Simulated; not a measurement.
# Li2CaVC6N6: from a guess to a relaxed structure, part 2 of 3

Aim: relax a trial structure of Li2CaVC6N6 and see where it ends.

DFT PBE, scalar-relativistic, plane waves, PAW. The steps go on from the part before.

### 3 A loose first relaxation

input.yaml reads:

```yaml
crystal:
  lattice:
    - [0.0, 5.2835, 5.2835]
    - [5.2835, 0.0, 5.2835]
    - [5.2835, 5.2835, 0.0]
  atoms:
    - { symbol: Li, position: [0.25, 0.25, 0.25] }
    - { symbol: Li, position: [0.75, 0.75, 0.75] }
    - { symbol: Ca, position: [0.0, 0.0, 0.0] }
    - { symbol: V, position: [0.5, 0.5, 0.5], spin: 2.0 }
    - { symbol: C, position: [0.80070029, 0.19929971, 0.19929971] }
    - { symbol: C, position: [0.19929971, 0.80070029, 0.19929971] }
    - { symbol: C, position: [0.19929971, 0.19929971, 0.80070029] }
    - { symbol: C, position: [0.19929971, 0.80070029, 0.80070029] }
    - { symbol: C, position: [0.80070029, 0.19929971, 0.80070029] }
    - { symbol: C, position: [0.80070029, 0.80070029, 0.19929971] }
    - { symbol: "N", position: [0.68997823, 0.31002177, 0.31002177] }
    - { symbol: "N", position: [0.31002177, 0.68997823, 0.31002177] }
    - { symbol: "N", position: [0.31002177, 0.31002177, 0.68997823] }
    - { symbol: "N", position: [0.31002177, 0.68997823, 0.68997823] }
    - { symbol: "N", position: [0.68997823, 0.31002177, 0.68997823] }
    - { symbol: "N", position: [0.68997823, 0.68997823, 0.31002177] }
basis:
  ecutwfc: 420
kpoints:
  mp_grid: { grid: [4, 4, 4] }
hamiltonian:
  xc: pbe
scf:
  occupations: { method: gaussian, width: 0.1 }
  lower_state_search: "off"
output:
  forces: true
  stress: true
  eigenvalues: true
  populations: true
magnetization:
  spin_polarized: true
relax:
  adjacent_minimum: "off"
  f_tol: 0.04
  max_steps: 70
  cell: { stress_tol: 0.4 }
```

Command:

```sh
$ dft run input.yaml --threads 1 --pin off --max-ram 2560MiB --backend cpu --events-out ev --progress --plain --runs-dir out
```

Standard output:

```text
Warning: RAYON_NUM_THREADS=1 ignored (pool sized by the plan → 1); use --threads N
Engine: dft, x86_64-unknown-linux-gnu
Pseudopotentials: kind: paw
Pseudopotential: Li, paw, valence charge 3, recommended cutoff 420 eV (normal), Li.paw
Pseudopotential: Ca, paw, valence charge 10, recommended cutoff 420 eV (normal), Ca.paw
Pseudopotential: V, paw, valence charge 13, recommended cutoff 420 eV (normal), V.paw
Pseudopotential: C, paw, valence charge 4, recommended cutoff 420 eV (normal), C.paw
Pseudopotential: N, paw, valence charge 5, recommended cutoff 420 eV (normal), N.paw
Functional definition: PBE
  parameter kappa = 0.804
  parameter beta = 0.06672455060314922
  exchange = pbe_x(kappa = kappa, mu = beta*pi^2/3)
  correlation = pbe_c(beta = beta)
Crystal: 16 atoms, lattice volume = 294.982 Å³
Basis set: ecut = 420 eV, 5769 PW (Γ), exchange–correlation on 100×100×100 points (8 copies of the dense FFT grid, shifted against one another)
Bands: 59, of which v1, the nominal top of the filled ones, is band 42 counted from 1 (41 counted from 0)
Symmetry: 48 space group operations
Space group: Fm-3m (ITA 225), of the structure as read, at distance tolerance 6.7e-5 Å
Magnetic group: BNS 225.116 (UNI 1618), of the structure as read, at distance tolerance 6.7e-5 Å
k-points: 8 of 64
Non-local potential: Li, projectors of the file, l = 0: 3, l = 1: 2, l = 2: 1
Non-local potential: Ca, projectors of the file, l = 0: 3, l = 1: 2, l = 2: 2
Non-local potential: V, projectors of the file, l = 0: 3, l = 1: 2, l = 2: 3, l = 3: 1
Non-local potential: C, projectors of the file, l = 0: 2, l = 1: 2, l = 2: 1
Non-local potential: N, projectors of the file, l = 0: 2, l = 1: 2, l = 2: 1
PAW form: soft (Blöchl's): semilocal exchange-correlation on the pseudo side does not see the compensation charge
PAW one-centre angular grid: Li, 110 points (default); XC on 64 Gauss nodes
PAW one-centre angular grid: Ca, 110 points (default); XC on 64 Gauss nodes
PAW one-centre angular grid: V, 590 points (default); XC on 64 Gauss nodes
PAW one-centre angular grid: C, 110 points (default); XC on 64 Gauss nodes
PAW one-centre angular grid: N, 110 points (default); XC on 64 Gauss nodes
Starting moments: Σ|m| = 2 μB on 1 of 16 sites
Initial wavefunctions: pseudopotential atomic-orbital guess
Functional: x = pbe(κ = 0.804, μ = 0.2195149727645171), c = pbe(β = 0.06672455060314922)
SCF iter   1: F=—  HF=-8961.939572 eV  |F-HF|=—  |Δ(HF+E_count)|=         —  Δρ=6.73e-2 (↑6.73e-2 ↓5.83e-2)  dr2=9.78e1  dr2_m=1.55e0  M=0.509 μB ∫|m|=1.091 μB  β_m=0.30  ethr=3.10e-3  ⟨swp⟩=10.6  Hψ=5419  notcnv=0  defer=23
preconditioner: auto → Kerker (q_TF=auto, 2.209 Å⁻¹)  [metal: Δε(μ)=0.029 eV  Ē_g=8.591 eV  σ=0.100 eV  W_gap=0.16  n_scr=58 (ndim 8)  ℏωp=15.4 eV  f_vac=0.021  D(μ)=5.48/eV (n_scr^D=26)]
spin=Collinear: Kerker preconditioning applied to the charge; magnetization (m = ρ↑ − ρ↓) channel mixes plain (no charge-response kernel on spin).
SCF iter   2: F=—  HF=-8952.947089 eV  |F-HF|=—  |Δ(HF+E_count)|=    8.99e0  Δρ=5.27e-2 (↑5.27e-2 ↓3.48e-2)  dr2=3.15e1  dr2_m=8.36e-1  M=2.988 μB ∫|m|=3.133 μB  β_m=1.00  ethr=3.10e-3  ⟨swp⟩=3.3  Hψ=1915  notcnv=0  defer=161
preconditioner: auto → Resta (q_TF=auto, 2.209 Å⁻¹)  ε∞=4.4  [insulator: Δε(μ)=0.268 eV  Ē_g=8.394 eV  σ=0.100 eV  W_gap=0.94  n_scr=58 (ndim 8)  ℏωp=15.4 eV  f_vac=0.014  D(μ)=0.40/eV (n_scr^D=0)  ε∞_Penn≈4.4]
spin=Collinear: Resta preconditioning applied to the charge; magnetization (m = ρ↑ − ρ↓) channel mixes plain (no charge-response kernel on spin).
SCF iter   3: F=—  HF=-8946.957825 eV  |F-HF|=—  |Δ(HF+E_count)|=    5.99e0  Δρ=3.21e-2 (↑3.21e-2 ↓2.35e-2)  dr2=1.52e1  dr2_m=4.91e-1  M=2.539 μB ∫|m|=2.718 μB  β_m=0.30  ethr=3.10e-3  ⟨swp⟩=3.6  Hψ=2327  notcnv=0  defer=189
SCF iter   4: F=—  HF=-8943.253461 eV  |F-HF|=—  |Δ(HF+E_count)|=    3.70e0  Δρ=1.66e-2 (↑1.66e-2 ↓9.32e-3)  dr2=3.99e0  dr2_m=1.48e-1  M=2.667 μB ∫|m|=2.898 μB  β_m=0.30  ethr=3.10e-3  ⟨swp⟩=3.2  Hψ=1630  notcnv=0  defer=184
SCF iter   5: F=—  HF=-8942.296012 eV  |F-HF|=—  |Δ(HF+E_count)|=   9.57e-1  Δρ=7.13e-3 (↑7.13e-3 ↓7.05e-3)  dr2=8.41e-1  dr2_m=7.25e-3  M=2.947 μB ∫|m|=3.213 μB  β_m=1.00  ethr=3.10e-3  ⟨swp⟩=3.9  Hψ=1495  notcnv=0  defer=178
SCF iter   6: F=—  HF=-8942.213243 eV  |F-HF|=—  |Δ(HF+E_count)|=   8.28e-2  Δρ=2.61e-3 (↑2.61e-3 ↓2.20e-3)  dr2=9.12e-2  dr2_m=9.09e-4  M=2.987 μB ∫|m|=3.332 μB  β_m=1.00  ethr=1.01e-3  ⟨swp⟩=3.4  Hψ=1517  notcnv=0  defer=177
SCF iter   7: F=—  HF=-8942.231325 eV  |F-HF|=—  |Δ(HF+E_count)|=   1.81e-2  Δρ=1.83e-3 (↑1.83e-3 ↓1.63e-3)  dr2=5.18e-2  dr2_m=5.12e-4  M=2.994 μB ∫|m|=3.380 μB  β_m=1.00  ethr=1.10e-4  ⟨swp⟩=1.4  Hψ=897  notcnv=0  defer=177
SCF iter   8: F=—  HF=-8942.255916 eV  |F-HF|=—  |Δ(HF+E_count)|=   2.46e-2  Δρ=1.12e-3 (↑1.12e-3 ↓8.21e-4)  dr2=1.26e-2  dr2_m=1.71e-4  M=2.996 μB ∫|m|=3.400 μB  β_m=1.00  ethr=6.25e-5  ⟨swp⟩=2.0  Hψ=1177  notcnv=0  defer=177
SCF iter   9: F=—  HF=-8942.262147 eV  |F-HF|=—  |Δ(HF+E_count)|=   6.23e-3  Δρ=4.99e-4 (↑4.95e-4 ↓4.99e-4)  dr2=2.61e-3  dr2_m=6.99e-5  M=2.994 μB ∫|m|=3.403 μB  β_m=0.30  ethr=1.52e-5  ⟨swp⟩=2.1  Hψ=1228  notcnv=0  defer=177
SCF iter  10: F=—  HF=-8942.266347 eV  |F-HF|=—  |Δ(HF+E_count)|=   4.20e-3  Δρ=4.98e-4 (↑4.98e-4 ↓1.91e-4)  dr2=1.12e-3  dr2_m=1.78e-4  M=2.993 μB ∫|m|=3.401 μB  β_m=0.30  ethr=3.15e-6  ⟨swp⟩=2.1  Hψ=1422  notcnv=0  defer=177
SCF iter  11: F=—  HF=-8942.267459 eV  |F-HF|=—  |Δ(HF+E_count)|=   1.11e-3  Δρ=1.11e-4 (↑9.77e-5 ↓1.11e-4)  dr2=6.75e-5  dr2_m=8.81e-6  M=2.995 μB ∫|m|=3.405 μB  β_m=1.00  ethr=1.35e-6  ⟨swp⟩=2.0  Hψ=1140  notcnv=0  defer=177
SCF iter  12: F=—  HF=-8942.268096 eV  |F-HF|=—  |Δ(HF+E_count)|=   6.37e-4  Δρ=5.06e-5 (↑5.06e-5 ↓4.41e-5)  dr2=2.58e-5  dr2_m=1.40e-6  M=2.995 μB ∫|m|=3.409 μB  β_m=0.30  ethr=8.14e-8  ⟨swp⟩=2.0  Hψ=1579  notcnv=0  defer=177
SCF iter  13: F=—  HF=-8942.268383 eV  |F-HF|=—  |Δ(HF+E_count)|=   2.88e-4  Δρ=5.12e-5 (↑5.12e-5 ↓2.95e-5)  dr2=7.70e-6  dr2_m=2.99e-6  M=2.995 μB ∫|m|=3.411 μB  β_m=0.30  ethr=3.11e-8  ⟨swp⟩=2.1  Hψ=1404  notcnv=0  defer=177
Mixer restart at iter 13: flushing history
spin-set hold released at iteration 13 (settled: charge residual and site-moment steps within their bounds): the magnetisation degrees of freedom join the quasi-Newton model from the next iteration; the mixer history was flushed
SCF iter  14: F=—  HF=-8942.268528 eV  |F-HF|=—  |Δ(HF+E_count)|=   1.44e-4  Δρ=4.03e-5 (↑4.03e-5 ↓2.53e-5)  dr2=3.71e-6  dr2_m=2.23e-6  M=2.995 μB ∫|m|=3.412 μB  β_m=0.65  ethr=9.28e-9  ⟨swp⟩=2.0  Hψ=1376  notcnv=0  defer=177
SCF iter  15: F=—  HF=-8942.268675 eV  |F-HF|=—  |Δ(HF+E_count)|=   1.47e-4  Δρ=2.53e-5 (↑2.53e-5 ↓9.57e-6)  dr2=2.42e-6  dr2_m=6.47e-7  M=2.996 μB ∫|m|=3.414 μB  β_m=0.70  ethr=4.48e-9  ⟨swp⟩=2.2  Hψ=1440  notcnv=0  defer=177
SCF iter  16: F=—  HF=-8942.268452 eV  |F-HF|=—  |Δ(HF+E_count)|=   2.24e-4  Δρ=1.42e-5 (↑1.42e-5 ↓6.51e-6)  dr2=1.30e-6  dr2_m=1.11e-7  M=2.995 μB ∫|m|=3.414 μB  β_m=0.63  ethr=2.92e-9  ⟨swp⟩=2.1  Hψ=1438  notcnv=0  defer=177
SCF iter  17: F=—  HF=-8942.268452 eV  |F-HF|=—  |Δ(HF+E_count)|=   8.99e-8  Δρ=5.72e-6 (↑5.72e-6 ↓3.63e-6)  dr2=1.63e-7  dr2_m=3.48e-8  M=2.996 μB ∫|m|=3.415 μB  β_m=0.82  ethr=1.56e-9  ⟨swp⟩=1.8  Hψ=960  notcnv=0  defer=177
SCF iter  18: F=-8942.268452 eV  HF=-8942.268452 eV  |F-HF|=2.10e-8  |Δ(HF+E_count)|=   1.22e-7  Δρ=2.34e-6 (↑2.34e-6 ↓1.28e-6)  dr2=3.82e-8  dr2_m=3.06e-9  M=2.996 μB ∫|m|=3.415 μB  ethr=1.20e-10  ⟨swp⟩=13.1  Hψ=5192  notcnv=0
SCF 1 converged in 18 iterations: F = -8942.268452 eV  dr2 = 3.82e-8
relax step   1: F+E_penalty+E_count = -8942.26845174 eV  Δ(F+E_penalty+E_count) = +0.000e0 eV  max|allowed force component| = 3.397e0 eV/Å  Δτ_max = 0.0000 Å  P = +12.371 GPa  Ω = 294.982 Å³  (18 SCF iters, dr2 threshold 1.00e-7 eV, accepted)
[... from here on, the SCF cycles and remarks between the steps are left out ...]
relax step   2: F+E_penalty+E_count = -8946.10546469 eV  Δ(F+E_penalty+E_count) = -3.837e0 eV  max|allowed force component| = 3.670e-1 eV/Å  Δτ_max = 0.1546 Å  P = +3.483 GPa  Ω = 340.234 Å³  energy of the carried Pulay correction = -7.779e-2 eV  (11 SCF iters, dr2 threshold 1.60e-6 eV, accepted)
relax step   3: F+E_penalty+E_count = -8946.38518920 eV  Δ(F+E_penalty+E_count) = -2.797e-1 eV  max|allowed force component| = 1.976e-1 eV/Å  Δτ_max = 0.0341 Å  P = +1.123 GPa  Ω = 357.350 Å³  energy of the carried Pulay correction = -1.044e-1 eV  (10 SCF iters, dr2 threshold 1.60e-6 eV, accepted)
relax step   4: F+E_penalty+E_count = -8946.41660431 eV  Δ(F+E_penalty+E_count) = -3.142e-2 eV  max|allowed force component| = 2.804e-2 eV/Å  Δτ_max = 0.0163 Å  P = +0.114 GPa  Ω = 366.721 Å³  energy of the carried Pulay correction = -1.184e-1 eV  (10 SCF iters, dr2 threshold 1.60e-6 eV, accepted)
relax step   5: F+E_penalty+E_count = -8946.75881188 eV  Δ(F+E_penalty+E_count) = -3.422e-1 eV  max|allowed force component| = 5.118e-2 eV/Å  Δτ_max = 0.0000 Å  P = +1.251 GPa  Ω = 366.721 Å³  stress off target by 1.25e0 GPa  SCF on the basis re-selected at this cell (its energy is not comparable with the rows above)  (10 SCF iters)
relax step   6: F+E_penalty+E_count = -8946.79474467 eV  Δ(F+E_penalty+E_count) = -3.593e-2 eV  max|allowed force component| = 1.560e-2 eV/Å  Δτ_max = 0.0124 Å  P = +0.347 GPa  Ω = 377.316 Å³  energy of the carried Pulay correction = -1.775e-2 eV  (9 SCF iters, dr2 threshold 1.60e-6 eV, accepted)
relax step   7: F+E_penalty+E_count = -8946.81376415 eV  Δ(F+E_penalty+E_count) = -1.902e-2 eV  max|allowed force component| = 1.695e-2 eV/Å  Δτ_max = 0.0000 Å  P = +0.354 GPa  Ω = 377.316 Å³  stress off target by 3.54e-1 GPa  SCF on the basis re-selected at this cell (its energy is not comparable with the rows above)  (6 SCF iters)
basis re-selected at this cell: Δ(F+E_penalty+E_count) = -1.902e-2 eV, ΔP = +0.007 GPa vs the last step (what re-selecting the basis moved, of the pressure what is left beyond the Pulay correction that the steps carried, after the strain that the cell walked since its last selection, with what the two solves' SCF thresholds leave and, on support functions, any second-order correction that the steps lacked; it is no measure of the basis error at this ecutwfc). The dense FFT grid was sized anew with the basis: this SCF ran on 60×60×60 points, the steps before it on 54×54×54, so part of this shift can come from that change (see relax.cell in the input reference). This SCF's stress stands 3.54e-1 GPa from its target on what of the cell is left free (relax.cell.stress_tol is 4.00e-1 GPa) and its largest allowed force component is 1.69e-2 eV/Å (relax.f_tol is 4.00e-2 eV/Å): within both
SCF converged after 6 iterations
Magnetization: 3.0000 μB (43.0000 up, 40.0000 down)
Absolute magnetization: 3.4891 μB (∫|ρ↑−ρ↓|, with the PAW one-centre terms)
Spin contamination: 0.0117 ħ² per cell (⟨S²⟩ above its minimum at these occupations)
Per-site moments (μB) at R_I (Å): [(0.014094896316153327, 1.6789516522119934), (0.01409489631615302, 1.6789516522119938), (0.0049748108662602585, 1.0403769581226774), (1.7113262674847454, 0.840870968515479), (0.027559332841848715, 0.48457639740410435), (0.02755933284184874, 0.48457639740410435), (0.027559332841848704, 0.4845763974041042), (0.02755933284184857, 0.48457639740410324), (0.027559332841848527, 0.48457639740410324), (0.027559332841848624, 0.48457639740410363), (-0.021025546699347256, 0.48457639740410435), (-0.02102554669934725, 0.48457639740410435), (-0.02102554669934723, 0.4845763974041042), (-0.021025546699347145, 0.48457639740410324), (-0.02102554669934715, 0.48457639740410324), (-0.021025546699347187, 0.48457639740410363)]
Free energy (F): -8946.813764 eV
Harris-Foulkes:  -8946.813764 eV  (|F-HF|=1.41e-8)
Internal energy: -8946.813764 eV  (E = F + TS)
E sigma→0 (E₀):  -8946.813764 eV
Entropy (-TS):   -0.000000 eV (-0.000 meV/atom)
Fermi energy:    2.044458 eV
--- Per-component energies (eV) ---
  E_band       = -1087.513889
  E_kinetic    = 1934.265993
  E_local      = -8515.655093  (includes V_loc(G=0)·N_el)
  E_nonlocal   = 406.262324
  E_hartree    = 3340.693621
  E_xc         = -918.440623
  E_vxc        = -1151.485142  (∫ρ·V_xc dr)
  E_paw        = -3372.359530  (= ΣΔE_a)
  E_vpaw       = -442.293968  (= ΣTr[D̂ρ^β])
  E_aug_tail   = 0.000897  (compensation charges beyond the density's cutoff)
  E_ewald      = -1821.581353
  E_smearing   = -0.000000  (= −TS)
  E_closure    = 0.000000  (closes the sum)
  Σ components = -8946.813764   (vs F -8946.813764, Δ=0.00e0)
--- Forces (eV/Å), atoms counted from 1 ---
  atom   1  Li     0.00000000     0.00000000     0.00000000
  atom   2  Li     0.00000000    -0.00000000    -0.00000000
  atom   3  Ca    -0.00000000     0.00000000     0.00000000
  atom   4  V      0.00000000    -0.00000000    -0.00000000
  atom   5  C      0.00603059    -0.00000000     0.00000000
  atom   6  C      0.00000000     0.00603059    -0.00000000
  atom   7  C      0.00000000    -0.00000000     0.00603059
  atom   8  C     -0.00603059     0.00000000     0.00000000
  atom   9  C     -0.00000000    -0.00603059    -0.00000000
  atom  10  C      0.00000000     0.00000000    -0.00603059
  atom  11  N     -0.01694922     0.00000000     0.00000000
  atom  12  N      0.00000000    -0.01694922     0.00000000
  atom  13  N      0.00000000     0.00000000    -0.01694922
  atom  14  N      0.01694922    -0.00000000    -0.00000000
  atom  15  N     -0.00000000     0.01694922    -0.00000000
  atom  16  N     -0.00000000     0.00000000     0.01694922
  max |Σ_I F_I| component: 1.16e-17 eV/Å
--- Stress (GPa, compression-positive) ---
        0.353890       0.000000      -0.000000
        0.000000       0.353890       0.000000
       -0.000000       0.000000       0.353890
  P = ⅓ Tr σ = 0.3539 GPa (3.539 kbar)
--- Band table (eV; the first three rows and the last of 16) ---
  k-point 0 ↑: bands = ["-62.9743", "-49.2175", "-49.2175", "-38.0284", "-36.8539", "-36.8539", "-36.8539", "-19.1086", "-19.1086", "-19.1086", "-16.8063", "-16.5955", "-16.5955", "-16.5955", "-16.5693", "-16.5693", "-7.1918", "-5.8256", "-5.8256", "-5.5592", "-5.5592", "-5.5592", "-3.7269", "-3.7269", "-3.7269", "-3.4840", "-2.8348", "-2.8348", "-2.8348", "-2.7139", "-2.7139", "-2.7139", "-2.3090", "-2.3090", "-2.3090", "-2.2163", "-2.2163", "-1.9730", "-1.9730", "-1.9730", "1.2816", "1.2816", "1.2816", "2.6175", "3.2723", "4.1496", "4.1496", "4.1496", "4.6476", "4.6476", "4.6476", "5.2478", "5.2478", "5.5257", "5.5257", "5.5257", "5.6420", "5.6420", "5.6420"]
[... 3 lines left out ...]
--- Relaxed structure (5 steps of the walk, 5 accepted, 2 SCFs on fresh bases) ---
  F+E_penalty+E_count = -8946.81376415 eV   max|allowed force component| = 1.695e-2 eV/Å   (the final SCF, on the basis selected at the relaxed cell)
  cell:  # Å, volume = 377.3163 Å³
    - [2.2738097696796574e-33, 5.735331694647905, 5.735331694647905]
    - [5.735331694647905, 1.1723336435060557e-33, 5.735331694647905]
    - [5.735331694647905, 5.735331694647905, -9.585668636884828e-34]
  atoms:
    - { symbol: Li, position: [0.25, 0.25, 0.25] }
    - { symbol: Li, position: [0.75, 0.75, 0.75] }
    - { symbol: Ca, position: [2.026402281308816e-19, 9.490744861824356e-20, 1.1029784569147504e-19] }
    - { symbol: V, position: [0.5, 0.5, 0.5] }
    - { symbol: C, position: [0.780123792889008, 0.21987620711099198, 0.21987620711099198] }
    - { symbol: C, position: [0.21987620711099198, 0.780123792889008, 0.21987620711099198] }
    - { symbol: C, position: [0.219876207110992, 0.219876207110992, 0.780123792889008] }
    - { symbol: C, position: [0.2198762071109921, 0.7801237928890079, 0.7801237928890079] }
    - { symbol: C, position: [0.7801237928890079, 0.2198762071109921, 0.7801237928890079] }
    - { symbol: C, position: [0.7801237928890079, 0.7801237928890079, 0.2198762071109921] }
    - { symbol: N, position: [0.6777120473338363, 0.3222879526661637, 0.3222879526661637] }
    - { symbol: N, position: [0.3222879526661637, 0.6777120473338363, 0.3222879526661637] }
    - { symbol: N, position: [0.3222879526661637, 0.3222879526661637, 0.6777120473338363] }
    - { symbol: N, position: [0.3222879526661636, 0.6777120473338364, 0.6777120473338365] }
    - { symbol: N, position: [0.6777120473338364, 0.3222879526661636, 0.6777120473338365] }
    - { symbol: N, position: [0.6777120473338364, 0.6777120473338364, 0.3222879526661636] }
--- Löwdin populations: 16 sites ---
  site symbol       q [e]    m [muB]
     0     Li      2.1083     0.0201
     1     Li      2.1083     0.0201
     2     Ca      8.4563    -0.0025
     3      V     12.0505     2.3966
     4      C      4.3134     0.1387
     5      C      4.3134     0.1387
     6      C      4.3134     0.1387
     7      C      4.3134     0.1387
     8      C      4.3134     0.1387
     9      C      4.3134     0.1387
    10      N      5.2635    -0.0495
    11      N      5.2635    -0.0495
    12      N      5.2635    -0.0495
    13      N      5.2635    -0.0495
    14      N      5.2635    -0.0495
    15      N      5.2635    -0.0495
  spilling = 0.009823 (of n_electrons = 83.000000)
```

Run time: 2.7 min. Hardware: 1 thread of Intel Xeon Platinum 8223CL at 3.00GHz (Skylake/Cascade Lake), shared host; peak memory 0.93 GiB.

Step by step:

| step | energy from step 1 (eV/cell) | largest force component (eV/Å) | pressure (GPa) | volume (Å³) |
| --- | --- | --- | --- | --- |
| 1 | 0.0000 | 3.3974 | 12.37 | 294.98 |
| 2 | -3.8370 | 0.3670 | 3.48 | 340.23 |
| 3 | -4.1167 | 0.1976 | 1.12 | 357.35 |
| 4 | -4.1482 | 0.0280 | 0.11 | 366.72 |
| 5 | -4.4904 | 0.0512 | 1.25 | 366.72 |
| 6 | -4.5263 | 0.0156 | 0.35 | 377.32 |
| 7 | -4.5453 | 0.0169 | 0.35 | 377.32 |

Step 1 is the start. Steps 5, 7 each repeat the geometry before them on a plane-wave basis chosen anew, so the energy can jump there without any move.

|  | before | after | change |
| --- | --- | --- | --- |
| a (Å) | 7.472 | 8.111 | +8.6 % |
| b (Å) | 7.472 | 8.111 | +8.6 % |
| c (Å) | 7.472 | 8.111 | +8.6 % |
| volume (Å³/atom) | 18.44 | 23.58 | +27.9 % |
| shortest distance (Å) | 1.170 | 1.175 | +0.4 % |
| space group (0.01 Å) | Fm-3m | Fm-3m | same |

The run keeps the 48 symmetry operations of the start, so it could not have lowered the symmetry.

Site by site:

| atom | moment in the atom's sphere (μB) | Löwdin electrons |
| --- | --- | --- |
| Li1 | 0.01 | 2.11 |
| Li2 | 0.01 | 2.11 |
| Ca3 | 0.00 | 8.46 |
| V4 | 1.71 | 12.05 |
| C5 | 0.03 | 4.31 |
| C6 | 0.03 | 4.31 |
| C7 | 0.03 | 4.31 |
| C8 | 0.03 | 4.31 |
| C9 | 0.03 | 4.31 |
| C10 | 0.03 | 4.31 |
| N11 | -0.02 | 5.26 |
| N12 | -0.02 | 5.26 |
| N13 | -0.02 | 5.26 |
| N14 | -0.02 | 5.26 |
| N15 | -0.02 | 5.26 |
| N16 | -0.02 | 5.26 |

The Löwdin counts miss 0.82 of the 83 electrons, which the atomic orbitals do not span, so they are no charges.

(Part 2 of 3 ends here.)
